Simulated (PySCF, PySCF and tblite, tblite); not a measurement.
# C₄H₅Br: conformers and averaged spectra, part 2 of 2

PySCF and tblite. Atoms count from 0.

### Step 8. Single-point energy, conformer 2: PBE0/def2-TZVP

Job settings and geometry (Å):

```
{"job": {"xc": "PBE0", "basis": "def2-TZVP", "kind": "sp"}, "charge": 0, "multiplicity": 1}
C      2.098619     0.843360    -0.449086
C      1.164615     0.123672    -0.176389
C      0.030930    -0.734051     0.140497
C     -1.313472    -0.023396     0.139680
Br    -1.451324     1.310047     1.542425
H      2.928275     1.484404    -0.683400
H     -0.023862    -1.549595    -0.603520
H      0.193144    -1.216991     1.118612
H     -1.489289     0.504569    -0.806174
H     -2.128753    -0.737365     0.313030
```

Standard output:

```text
coarse grid: 40416 points
cycle   1  E = -2729.0500443541  dE = -5.945e-01  |g| = 4.142e-01  |ddm| = 2.961e+00
cycle   2  E = -2729.0562734805  dE = -6.229e-03  |g| = 3.359e-01  |ddm| = 8.408e-01
cycle   3  E = -2729.0807631795  dE = -2.449e-02  |g| = 9.950e-02  |ddm| = 3.910e-01
cycle   4  E = -2729.0826660992  dE = -1.903e-03  |g| = 4.934e-02  |ddm| = 8.540e-02
cycle   5  E = -2729.0832422817  dE = -5.762e-04  |g| = 1.150e-02  |ddm| = 4.127e-02
cycle   6  E = -2729.0832689158  dE = -2.663e-05  |g| = 3.969e-03  |ddm| = 1.062e-02
cycle   7  E = -2729.0832729532  dE = -4.037e-06  |g| = 5.153e-04  |ddm| = 4.437e-03
final grid: 84768 points
cycle   8  E = -2729.0832917344  dE =  1.068e-08  |g| = 6.539e-04  |ddm| = 6.689e-03
cycle   9  E = -2729.0832916126  dE =  1.217e-07  |g| = 9.616e-04  |ddm| = 1.755e-03
cycle  10  E = -2729.0832918423  dE = -2.297e-07  |g| = 1.179e-04  |ddm| = 9.425e-04
cycle  11  E = -2729.0832918456  dE = -3.289e-09  |g| = 3.650e-05  |ddm| = 1.023e-04
cycle  12  E = -2729.0832918459  dE = -3.270e-10  |g| = 4.646e-06  |ddm| = 2.949e-05
converged SCF energy = -2729.0832918459
```

Run time: 5.7 s. Hardware: 1 thread of AMD EPYC 9R45, shared host; peak memory 0.82 GiB.

Key values: HOMO -7.79 eV, LUMO 0.00 eV; dipole 2.01 D.

### Step 9. Couplings, conformer 1: B3LYP/pcSseg-1+pcJ-1

Job settings and geometry (Å):

```
{"job": {"xc": "B3LYP", "basis": {"default": "pcSseg-1", "H": "pcJ-1"}, "nuclei": ["H", "F", "P", "Si", "B"], "kind": "j"}, "charge": 0, "multiplicity": 1}
C      2.355695    -0.192316     0.099006
C      1.168162    -0.406295    -0.001487
C     -0.267517    -0.625747    -0.122299
C     -1.022738     0.695187    -0.168691
Br    -2.935781     0.404358    -0.324661
H      3.411453    -0.012813     0.188600
H     -0.482709    -1.208646    -1.032964
H     -0.627115    -1.229260     0.727338
H     -0.866310     1.280652     0.745731
H     -0.724257     1.299534    -1.034224
```

Standard output:

```text
coarse grid: 40416 points
cycle   1  E = -2729.2361409287  dE = -7.753e-01  |g| = 7.780e-01  |ddm| = 3.123e+00
cycle   2  E = -2729.2437982278  dE = -7.657e-03  |g| = 4.661e-01  |ddm| = 7.315e-01
cycle   3  E = -2729.2695292069  dE = -2.573e-02  |g| = 1.484e-01  |ddm| = 4.428e-01
cycle   4  E = -2729.2726200226  dE = -3.091e-03  |g| = 9.542e-02  |ddm| = 1.619e-01
cycle   5  E = -2729.2748353537  dE = -2.215e-03  |g| = 1.241e-02  |ddm| = 6.848e-02
cycle   6  E = -2729.2748776849  dE = -4.233e-05  |g| = 1.097e-03  |ddm| = 1.650e-02
cycle   7  E = -2729.2748779588  dE = -2.739e-07  |g| = 5.315e-04  |ddm| = 1.994e-03
final grid: 84768 points
cycle   8  E = -2729.2749043282  dE = -1.571e-08  |g| = 5.853e-04  |ddm| = 1.683e-03
cycle   9  E = -2729.2749042955  dE =  3.273e-08  |g| = 6.886e-04  |ddm| = 9.832e-04
cycle  10  E = -2729.2749043922  dE = -9.678e-08  |g| = 1.810e-04  |ddm| = 5.635e-04
cycle  11  E = -2729.2749044002  dE = -7.949e-09  |g| = 1.848e-05  |ddm| = 1.216e-04
cycle  12  E = -2729.2749044003  dE = -9.004e-11  |g| = 2.362e-06  |ddm| = 1.415e-05
converged SCF energy = -2729.2749044003

Indirect spin-spin couplings (Hz)
  i      j    bonds     total        FC       PSO       DSO        SD
  5 H    6 H    4     -4.213    -4.075     1.274    -1.412         -
  5 H    7 H    4     -4.216    -4.079     1.274    -1.411         -
  6 H    7 H    2    -18.690   -19.139     1.980    -1.530         -
  6 H    8 H    3     15.460    15.556     2.357    -2.453         -
  6 H    9 H    3      5.809     5.389     0.322     0.098         -
  7 H    8 H    3      5.748     5.329     0.328     0.091         -
  7 H    9 H    3     15.454    15.550     2.357    -2.452         -
  8 H    9 H    2    -11.073   -11.865     2.144    -1.352         -
```

It took 6.6 s on 1 thread of AMD EPYC 9R45, shared host; peak memory 0.77 GiB.

This run: HOMO -7.69 eV, LUMO -0.46 eV; dipole 1.37 D.

### Step 10. Couplings, conformer 2: B3LYP/pcSseg-1+pcJ-1

Job settings and geometry (Å):

```
{"job": {"xc": "B3LYP", "basis": {"default": "pcSseg-1", "H": "pcJ-1"}, "nuclei": ["H", "F", "P", "Si", "B"], "kind": "j"}, "charge": 0, "multiplicity": 1}
C      2.098619     0.843360    -0.449086
C      1.164615     0.123672    -0.176389
C      0.030930    -0.734051     0.140497
C     -1.313472    -0.023396     0.139680
Br    -1.451324     1.310047     1.542425
H      2.928275     1.484404    -0.683400
H     -0.023862    -1.549595    -0.603520
H      0.193144    -1.216991     1.118612
H     -1.489289     0.504569    -0.806174
H     -2.128753    -0.737365     0.313030
```

Standard output:

```text
coarse grid: 40416 points
cycle   1  E = -2729.2318905240  dE = -7.691e-01  |g| = 7.793e-01  |ddm| = 3.030e+00
cycle   2  E = -2729.2400728065  dE = -8.182e-03  |g| = 4.651e-01  |ddm| = 7.473e-01
cycle   3  E = -2729.2668762250  dE = -2.680e-02  |g| = 1.560e-01  |ddm| = 4.454e-01
cycle   4  E = -2729.2702968284  dE = -3.421e-03  |g| = 1.039e-01  |ddm| = 1.636e-01
cycle   5  E = -2729.2729028605  dE = -2.606e-03  |g| = 1.236e-02  |ddm| = 7.288e-02
cycle   6  E = -2729.2729410520  dE = -3.819e-05  |g| = 2.479e-03  |ddm| = 1.304e-02
cycle   7  E = -2729.2729422168  dE = -1.165e-06  |g| = 1.065e-03  |ddm| = 2.899e-03
final grid: 84768 points
cycle   8  E = -2729.2729238147  dE =  4.248e-07  |g| = 1.724e-03  |ddm| = 3.874e-03
cycle   9  E = -2729.2729226294  dE =  1.185e-06  |g| = 2.799e-03  |ddm| = 4.128e-03
cycle  10  E = -2729.2729245712  dE = -1.942e-06  |g| = 7.409e-05  |ddm| = 2.474e-03
cycle  11  E = -2729.2729245728  dE = -1.583e-09  |g| = 1.288e-05  |ddm| = 9.429e-05
cycle  12  E = -2729.2729245728  dE = -3.547e-11  |g| = 5.875e-06  |ddm| = 1.324e-05
converged SCF energy = -2729.2729245728

Indirect spin-spin couplings (Hz)
  i      j    bonds     total        FC       PSO       DSO        SD
  5 H    6 H    4     -4.116    -3.942     1.280    -1.454         -
  5 H    7 H    4     -4.050    -3.915     1.270    -1.404         -
  5 H    9 H    5     -0.274    -0.028     1.065    -1.312         -
  6 H    7 H    2    -19.926   -20.190     2.027    -1.763         -
  6 H    8 H    3      2.754     2.439     0.477    -0.162         -
  6 H    9 H    3      4.206     3.823     0.172     0.211         -
  7 H    8 H    3     15.421    15.516     2.356    -2.451         -
  7 H    9 H    3      4.517     4.092     0.319     0.106         -
  8 H    9 H    2    -11.088   -11.861     2.207    -1.434         -
```

Run time: 6.7 s. Hardware: 1 thread of AMD EPYC 9R45, shared host; peak memory 0.77 GiB.

Key values: HOMO -7.48 eV, LUMO -0.18 eV; dipole 1.92 D.

### Step 11. The ensemble: properties at PBE0/pcSseg-1

Job settings and geometry (Å):

```
{"job": {"study": "conf", "smiles": "C#CCCBr", "search": {"seed": 2354, "n_embed": 90, "ff_keep": 14, "window": 4.0, "nmax": 7, "temps": [250, 273.15, 298.15, 323.15, 373.15], "t_ref": 298.15, "order": 0.0005, "geom": true}, "level": {"nmr": {"xc": "PBE0", "basis": "pcSseg-1"}, "sp": {"xc": "PBE0", "basis": "def2-TZVP"}, "j": {"xc": "B3LYP", "basis": {"default": "pcSseg-1", "H": "pcJ-1"}, "nuclei": ["H", "F", "P", "Si", "B"], "top": 4}}, "kind": "conf"}, "charge": 0, "multiplicity": 1}
C      2.355695    -0.192316     0.099006
C      1.168162    -0.406295    -0.001487
C     -0.267517    -0.625747    -0.122299
C     -1.022738     0.695187    -0.168691
Br    -2.935781     0.404358    -0.324661
H      3.411453    -0.012813     0.188600
H     -0.482709    -1.208646    -1.032964
H     -0.627115    -1.229260     0.727338
H     -0.866310     1.280652     0.745731
H     -0.724257     1.299534    -1.034224
```

Standard output:

```text
conformer  sym    E(xTB)   E(DFT)   G(298.15 K)  weight  dipole/D
    1     Cs      0.000    0.000    0.000   0.7460    1.404
    2     C1      0.845    1.025    0.638   0.2540    2.012

mean shielding (ppm) by class
class atoms           250 K   273.15 K   298.15 K   323.15 K   373.15 K
  0 C  0            107.535     107.51    107.486    107.463    107.425
  1 C  1             100.91    100.893    100.876     100.86    100.834
  2 C  2             158.86    158.857    158.855    158.853    158.849
  3 C  3            144.379    144.306    144.233    144.167    144.054
  4 Br 4           2307.053    2307.48   2307.904   2308.288   2308.951
  5 H  5               29.3     29.299     29.299     29.298     29.297
  6 H  6,7           28.792      28.79     28.788     28.787     28.783
  7 H  8,9           28.017     28.015     28.014     28.012     28.009
```

The search (ETKDG and KDG, MMFF94s, GFN2-xTB) embedded 90 structures, kept 2 distinct ones after the force field and 2 after xTB; 2 were carried on (window 4.0 kcal/mol at the search's own energies). Energies: PBE0/def2-TZVP with D3(BJ).

Conformer by conformer (298 K):

```tsv
no.	group	mirror pair	ΔE xTB	ΔE DFT	ΔG	weight (%)	μ (D)	C1–C2–C3–Br4 (°)	A, B, C (GHz)
1	Cs	no	0.00	0.00	0.00	74.6	1.40	-180	26.67, 1.03, 1.00
2	C1	yes	0.84	1.02	0.64	25.4	2.01	-65	6.92, 1.63, 1.39
```

Energies in kcal/mol. ΔG holds xTB vibrations and rotation, symmetry numbers and mirror pairs.

Weights (%) by temperature:

```tsv
no.	250 K	273 K	298 K	323 K	373 K
1	80.3	77.4	74.6	72.0	67.6
2	19.7	22.6	25.4	28.0	32.4
```

Other ways of weighting, at the same temperature:

```tsv
scheme	1	2	mean μ (D)
DFT free energy	75	25	1.56
DFT energy, symmetry counted	74	26	1.56
DFT energy alone	85	15	1.50
xTB energy, symmetry counted	68	32	1.60
xTB free energy	68	32	1.60
lowest conformer only	100	0	1.40
equal weights	50	50	1.71
conformers found from three starts alone	100	0	1.40
```

Shifts against references run at the same level (13C TMS 184.4, 1H TMS 31.27, 79Br HBr 2584 ppm of shielding), by class of atoms, at 298 K:

```tsv
atoms	environment	no. 1	no. 2	average
C1	alkyne carbon	83.4	84.0	83.5
C0	terminal alkyne carbon	76.7	77.6	76.9
C3	sp3 CH2 bonded to Br	39.5	42.1	40.2
C2	propargylic sp3 CH2	25.5	25.6	25.6
H8, H9	hydrogen on an sp3 CH2 bonded to Br	3.24	3.30	3.25
H6, H7	hydrogen on a propargylic sp3 CH2	2.46	2.53	2.48
H5	hydrogen on a terminal alkyne carbon	1.96	1.98	1.97
Br4	bromine bonded to C	280	265	277
```

Couplings (Hz, B3LYP/pcSseg-1+pcJ-1; one pair named for each class), from conformers that hold 100 % of the weight:

```tsv
pair	bonds	no. 1	no. 2	average
H6–H7	2	-18.7	-19.9	-19.0
H8–H9	2	-11.1	-11.1	-11.1
H6–H8	3	15.5	3.6	12.4
H6–H9	3	5.8	9.8	6.8
H5–H6	4	-4.2	-4.1	-4.2
```

Effective distances for nuclear Overhauser effects, ⟨r⁻⁶⟩^(−1/6) over all pairs of two classes (Å): H6···H8 2.67.

### Step 12. Outcome

The summary covers parts 1 to 2.

```
                           quantity                                                value
                         conformers  2; the first in weight is no. 1 (Cs), 75 % at 298 K
            root-mean-square dipole                                               1.58 D
averaged 13C shifts (PBE0/pcSseg-1)                           83.5, 76.9, 40.2, 25.6 ppm
 averaged 1H shifts (PBE0/pcSseg-1)                                 3.25, 2.48, 1.97 ppm
```

In words: At 298 K conformer 1 holds 75 % of the ensemble (80 % at 250 K, 68 % at 373 K). Among conformers over 5 %, C3 differs by 2.6 ppm, while the average moves by 0.3 ppm from 250 to 373 K. Among vicinal couplings, H6–H8 differs most between the conformers listed (15.5 for no. 1, 3.6 for no. 2; average 12.4 Hz). Spin-orbit coupling is left out, which matters at and beside the heavy atoms.
